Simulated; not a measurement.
# Fe2C: the cost of one run

Computed with an electronic-structure code (DFT PBEsol, scalar-relativistic, plane waves, PAW, unless a step's input says otherwise).

2 further runs of the same task are left out: 2 set aside as unsound or not needed. Runs told in other sessions of the task aren't counted.

### 1 The structure to begin with

The structure is trigonal, space group P-3m1 (No. 164). The conventional cell has a = 3.883 Å, b = 3.883 Å, c = 4.776 Å, α = 90.00°, β = 90.00°, γ = 120.00°. Fe (site symmetry -3m) has 8 Fe at 2.39 to 2.40 Å and 6 Si at 2.71 Å in its first shell of neighbours. Around Fe (site symmetry -3m) lie 8 Fe at 2.39 to 2.72 Å and 6 Si at 2.40 Å. Fe (site symmetry 3m) is surrounded by 5 Si at 2.34 to 2.40 Å and 3 Fe at 2.40 Å. Around Si (site symmetry 3m) lie 11 Fe at 2.34 to 2.71 Å.

As a file:

```cif
data_structure
_symmetry_space_group_name_H-M 'P 1'
_symmetry_Int_Tables_number 1
_cell_length_a 3.8832
_cell_length_b 3.8832
_cell_length_c 4.7757
_cell_angle_alpha 90.000
_cell_angle_beta 90.000
_cell_angle_gamma 120.000
_cell_volume 62.37
loop_
_atom_site_label
_atom_site_type_symbol
_atom_site_fract_x
_atom_site_fract_y
_atom_site_fract_z
_atom_site_occupancy
Fe1 Fe 0.00000 0.00000 0.00000 1
Fe2 Fe 0.00000 0.00000 0.50000 1
Fe3 Fe 0.33333 0.66667 0.82270 1
Fe4 Fe 0.66667 0.33333 0.17730 1
Si1 Si 0.33333 0.66667 0.32029 1
Si2 Si 0.66667 0.33333 0.67971 1
```

This cell was relaxed beforehand with the same method: volume 10.39 Å³/atom, gap on the mesh none (metal), site moments up to 2.5 μB.

### 2 Si → C: the starting cell

Fe2C starts from the relaxed positions of Fe2Si, with all lengths scaled by 0.937, a guess from tabulated radii. Atoms that may carry a moment start with parallel spins.

### 3 Quick check of gap, pressure and forces (Fe2C)

The input, input.yaml:

```yaml
crystal:
  lattice:
    - [3.6396588152, 0.0, 0.0]
    - [-1.8198294076, 3.152036995, 0.0]
    - [0.0, 0.0, 4.4761483848]
  atoms:
    - { symbol: Fe, position: [0.0, 0.0, 0.0], spin: 4.0 }
    - { symbol: Fe, position: [0.0, 0.0, 0.5], spin: 4.0 }
    - { symbol: Fe, position: [0.3333333333, 0.6666666667, 0.8226993563], spin: 4.0 }
    - { symbol: Fe, position: [0.6666666667, 0.3333333333, 0.1773006437], spin: 4.0 }
    - { symbol: C, position: [0.3333333333, 0.6666666667, 0.3202885727] }
    - { symbol: C, position: [0.6666666667, 0.3333333333, 0.6797114273] }
basis:
  ecutwfc: 420
kpoints:
  mp_grid: { grid: [6, 6, 4] }
hamiltonian:
  xc: pbesol
scf:
  occupations: { method: gaussian, width: 0.1 }
  lower_state_search: "off"
output:
  forces: true
  stress: true
  eigenvalues: true
  populations: true
magnetization:
  spin_polarized: true
```

On the command line:

```sh
> dft run input.yaml --threads 1 --pin off --max-ram 2560MiB --backend cpu --events-out ev --progress --plain --runs-dir out
```

**Question.** How long does this run take on 1 thread of Intel Xeon 6975P-C (Granite Rapids), shared host, and how much memory does it need?

About 8.4 s, with a peak of 0.43 GiB.
